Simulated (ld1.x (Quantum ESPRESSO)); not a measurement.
# A PAW potential for Hg, from input to tests

Do these settings give a usable potential? It is generated, then checked for transferability, scattering, ghosts and hardness.

Method: ld1.x (Quantum ESPRESSO) 7.5, LDA (PW92), scalar-relativistic.

### Step 1. Starting point

The settings as typed:

* element: mercury (Hg, Z = 80)
* type: PAW
* frozen core: [Xe] 4f14
* valence charge: 12
* reference configuration: 5d10 6s1.75 6p0.25
* partial waves: 6s (bound): rcut 1.85, rcutus 2.00 bohr; 6s channel at 1.8 Ry: rcut 1.85, rcutus 2.00 bohr; 6p (bound): rcut 1.80, rcutus 2.35 bohr; 6p channel at 2.5 Ry: rcut 1.80, rcutus 2.35 bohr; 5d (bound): rcut 1.85, rcutus 2.45 bohr; 5d channel at 0.05 Ry: rcut 1.85, rcutus 2.45 bohr
* local potential: all-electron potential smoothed inside 1.85 bohr (lloc = -1)
* core correction: Bessel-smoothed model core inside 2.00 bohr
* augmentation charge: BESSEL, radius 2.05 bohr

### Step 2. Generating the potential

Input file Hg.in:

```
 &input
   title='Hg', zed=80., rel=1, dft='PW', iswitch=3,
   config='[Xe] 4f14 5d10 6s1.75 6p0.25',
   nld=3, rlderiv=2.65, eminld=-3.0, emaxld=5.0, deld=0.02
 /
 &inputp
   pseudotype=3, lpaw=.true., tm=.true., lloc=-1, rcloc=1.85,
   nlcc=.true., new_core_ps=.true., rcore=2.00,
   which_augfun='BESSEL', rmatch_augfun=2.05,
   file_pseudopw='Hg.UPF', file_wfcaegen='ae.wfc', file_wfcncgen='nc.wfc', file_beta='beta', file_chi='chi', file_wfcusgen='us.wfc'
 /
6
6S  1  0   1.75   0.00  1.85  2.00  0.0
6S  1  0   0.00   1.80  1.85  2.00  0.0
6P  2  1   0.25   0.00  1.80  2.35  0.0
6P  2  1   0.00   2.50  1.80  2.35  0.0
5D  3  2  10.00   0.00  1.85  2.45  0.0
5D  3  2   0.00   0.05  1.85  2.45  0.0
 &test
   configts(1)='5d10 6s1.75 6p0.25'
 /
```

On the command line:

```sh
ld1.x < Hg.in > Hg.out
```

The output, Hg.out (without the banner and most projector matrices):

```text
     Program LD1 v.7.5
     --------------------------- All-electron run ----------------------------

     Hg
     scalar relativistic calculation

     atomic number is 80.00
     dft =PW   lsd =0 sic =0 latt =0  beta=0.20 tr2=1.0E-14
     Exchange-correlation= PW
                           (   1   4   0   0   0   0   0)
     mesh =1279 r(mesh) =  98.78773 a.u. xmin = -7.00 dx = 0.01250
     1 Ry =  13.60569312 eV, c = 137.03599908

     n l     nl                  e(Ry)          e(Ha)          e(eV)
     1 0     1S 1( 2.00)     -6109.3859     -3054.6929    -83122.4293
     2 0     2S 1( 2.00)     -1082.9068      -541.4534    -14733.6979
     2 1     2P 1( 6.00)      -934.0557      -467.0279    -12708.4755
     3 0     3S 1( 2.00)      -256.9851      -128.4925     -3496.4601
     3 1     3P 1( 6.00)      -213.9923      -106.9961     -2911.5134
     4 0     4S 1( 2.00)       -56.4867       -28.2434      -768.5408
     4 1     4P 1( 6.00)       -42.3895       -21.1947      -576.7381
     3 2     3D 1(10.00)      -168.7206       -84.3603     -2295.5603
     5 0     5S 1( 2.00)        -8.7579        -4.3789      -119.1568
     5 1     5P 1( 6.00)        -4.9510        -2.4755       -67.3615
     4 2     4D 1(10.00)       -25.6713       -12.8357      -349.2764
     4 3     4F 1(14.00)        -7.1234        -3.5617       -96.9190
     5 2     5D 1(10.00)        -0.7824        -0.3912       -10.6456
     6 0     6S 1( 1.75)        -0.5558        -0.2779        -7.5617
     6 1     6P 1( 0.25)        -0.1120        -0.0560        -1.5235

     final scf error:  4.7E-15 reached in  33 iterations

     Etot =  -39223.838334 Ry,  -19611.919167 Ha, -533667.507485 eV

     Ekin =   44033.077646 Ry,   22016.538823 Ha,  599100.541707 eV
     Encl =  -97743.339171 Ry,  -48871.669586 Ha,-1329865.877580 eV
     Eh   =   15205.591119 Ry,    7602.795560 Ha,  206882.606523 eV
     Exc  =    -719.167928 Ry,    -359.583964 Ha,   -9784.778134 eV

     normalization and overlap integrals

     s(1S/1S) =  1.000000  <r> =   0.0166  <r2> =    0.0004  r(max) =   0.0102
     s(2S/2S) =  1.000000  <r> =   0.0700  <r2> =    0.0058  r(max) =   0.0589
     s(2P/2P) =  1.000000  <r> =   0.0633  <r2> =    0.0049  r(max) =   0.0488
     s(3S/3S) =  1.000000  <r> =   0.1808  <r2> =    0.0374  r(max) =   0.1662
     s(3P/3P) =  1.000000  <r> =   0.1822  <r2> =    0.0385  r(max) =   0.1662
     s(4S/4S) =  1.000000  <r> =   0.3995  <r2> =    0.1801  r(max) =   0.3746
     s(4P/4P) =  1.000000  <r> =   0.4258  <r2> =    0.2060  r(max) =   0.3938
     s(3D/3D) =  1.000000  <r> =   0.1651  <r2> =    0.0319  r(max) =   0.1361
     s(5S/5S) =  1.000000  <r> =   0.9003  <r2> =    0.9094  r(max) =   0.8232
     s(5P/5P) =  1.000000  <r> =   1.0386  <r2> =    1.2204  r(max) =   0.9212
     s(4D/4D) =  1.000000  <r> =   0.4492  <r2> =    0.2331  r(max) =   0.4037
     s(4F/4F) =  1.000000  <r> =   0.4826  <r2> =    0.2811  r(max) =   0.3653
     s(5D/5D) =  1.000000  <r> =   1.4970  <r2> =    2.6764  r(max) =   1.1682
     s(6S/6S) =  1.000000  <r> =   2.6608  <r2> =    8.1312  r(max) =   2.1825
     s(6P/6P) =  1.000000  <r> =   4.3456  <r2> =   22.7044  r(max) =   3.2155

     ------------------------ End of All-electron run ------------------------

     --------------------- Generating PAW atomic setup --------------------

      Generating local potential from pseudized AE potential:
      Matching radius rcloc =   1.8500

      Local pseudo, rcloc= 1.855 Estimated cut-off energy=     7.38 Ry

      Computing core charge for nlcc:

       r > 2.02 : true rho core
      Core charge pseudized with two Bessel functions
      Integrated core pseudo-charge :   3.98
      Wfc-us  6S rcutus= 2.000  Estimated cut-off energy=    10.68 Ry
      Wfc-us  6S rcutus= 2.000  Estimated cut-off energy=    14.09 Ry
      Wfc-us  6P rcutus= 2.323  Estimated cut-off energy=    13.04 Ry
      Wfc-us  6P rcutus= 2.323  Estimated cut-off energy=    17.10 Ry
      Wfc-us  5D rcutus= 2.442  Estimated cut-off energy=    20.10 Ry
      Wfc-us  5D rcutus= 2.442  Estimated cut-off energy=    34.04 Ry

     Required augmentation: BESSEL   radius:    2.050000
     Suggested rho cutoff for augmentation:  23.62 Ry

     Estimated PAW energy = -783.417555 Ryd

     The PAW screened D coefficients
     0.70943     0.87825     0.00000     0.00000     0.00000     0.00000
     0.87825     1.09114     0.00000     0.00000     0.00000     0.00000
     0.00000     0.00000     0.14770     0.34018     0.00000     0.00000
     0.00000     0.00000     0.34018     0.78451     0.00000     0.00000
     0.00000     0.00000     0.00000     0.00000    -0.83839    -0.32172
     0.00000     0.00000     0.00000     0.00000    -0.32172    -0.62607

     The PAW descreened D coefficients (US)
     0.60124     0.68494     0.00000     0.00000     0.00000     0.00000
     0.68494     0.79498     0.00000     0.00000     0.00000     0.00000
     0.00000     0.00000     0.15577     0.25980     0.00000     0.00000
     0.00000     0.00000     0.25980     0.44628     0.00000     0.00000
     0.00000     0.00000     0.00000     0.00000     3.52359     0.80791
     0.00000     0.00000     0.00000     0.00000     0.80791    -1.52436

     ------------------- End of pseudopotential generation -------------------

     [... the all-electron block is printed once more ...]


     Computing logarithmic derivative in   2.64916
     Computing logarithmic derivative in   2.64916
     Computing the partial wave expansion
     R is outside the sphere for l=    0 j= 0.00
     R is outside the sphere for l=    0 j= 0.00
     R is outside the sphere for l=    1 j= 0.00
     R is outside the sphere for l=    1 j= 0.00
     R is outside the sphere for l=    2 j= 0.00
     R is outside the sphere for l=    2 j= 0.00

     ---------------------- Testing the pseudopotential ----------------------

     Hg
     scalar relativistic calculation

     atomic number is 80.00   valence charge is 12.00
     dft = SLA  PW   NOGX NOGC   lsd =0 sic =0 latt =0  beta=0.20 tr2=1.0E-14
     mesh =1279 r(mesh) =  98.78773 xmin = -7.00 dx = 0.01250

     n l     nl             e AE (Ry)        e PS (Ry)    De AE-PS (Ry)
     3 2     5D   1(10.00)       -0.78244       -0.78243       -0.00000
     1 0     6S   1( 1.75)       -0.55578       -0.55578        0.00000
     2 1     6P   1( 0.25)       -0.11197       -0.11197       -0.00000

     eps = 1.5E-15  iter =  4

     Etot =  -39223.838334 Ry,  -19611.919167 Ha, -533667.507485 eV
     Etotps =  -783.417518 Ry,    -391.708759 Ha,  -10658.938343 eV

     Ekin =     193.131270 Ry,      96.565635 Ha,    2627.684795 eV
     Encl =    -335.106690 Ry,    -167.553345 Ha,   -4559.358781 eV
     Ehrt =      77.725833 Ry,      38.862916 Ha,    1057.513831 eV
     Ecxc =    -719.167932 Ry,    -359.583966 Ha,   -9784.778188 eV
     (Ecc =      -4.055661 Ry,      -2.027830 Ha,     -55.180079 eV)

     ---------------------- End of pseudopotential test ----------------------
```

It took 3 s on 1 thread of Neoverse-V1, shared host. This counts the later configuration tests of the new file too.

All-electron and pseudo partial waves u(r) = r·R(r), from the program's wave files:

| r (bohr) | 5d AE | 5d PS | 6p AE | 6p PS |
| --- | --- | --- | --- | --- |
| 0.123 | 0.2752 | 0.0012 | -0.0819 | 0.0009 |
| 0.245 | -0.2573 | 0.0091 | 0.0612 | 0.0035 |
| 0.368 | -0.4292 | 0.0297 | 0.1122 | 0.0082 |
| 0.490 | -0.1723 | 0.0662 | 0.0037 | 0.0152 |
| 0.613 | 0.1981 | 0.1205 | -0.1176 | 0.0251 |
| 0.735 | 0.5113 | 0.1900 | -0.1849 | 0.0380 |
| 0.858 | 0.7266 | 0.2715 | -0.1940 | 0.0548 |
| 0.980 | 0.8471 | 0.3576 | -0.1602 | 0.0752 |
| 1.103 | 0.8967 | 0.4422 | -0.1005 | 0.0998 |
| 1.225 | 0.8973 | 0.5168 | -0.0295 | 0.1280 |
| 1.348 | 0.8668 | 0.5762 | 0.0448 | 0.1600 |
| 1.470 | 0.8187 | 0.6150 | 0.1159 | 0.1945 |
| 1.593 | 0.7611 | 0.6319 | 0.1820 | 0.2313 |
| 1.715 | 0.7003 | 0.6272 | 0.2408 | 0.2689 |
| 1.838 | 0.6392 | 0.6039 | 0.2928 | 0.3067 |
| 1.960 | 0.5807 | 0.5670 | 0.3373 | 0.3429 |
| 2.083 | 0.5251 | 0.5215 | 0.3754 | 0.3770 |
| 2.205 | 0.4739 | 0.4735 | 0.4072 | 0.4074 |
| 2.328 | 0.4264 | 0.4264 | 0.4337 | 0.4337 |
| 2.450 | 0.3834 | 0.3834 | 0.4550 | 0.4550 |
| 2.573 | 0.3441 | 0.3441 | 0.4720 | 0.4720 |
| 2.695 | 0.3088 | 0.3088 | 0.4851 | 0.4851 |
| 2.818 | 0.2767 | 0.2767 | 0.4947 | 0.4947 |
| 2.940 | 0.2481 | 0.2481 | 0.5014 | 0.5014 |
| 3.063 | 0.2221 | 0.2221 | 0.5054 | 0.5054 |
| 3.185 | 0.1990 | 0.1990 | 0.5070 | 0.5070 |

(Continued in part 2 of 2.)
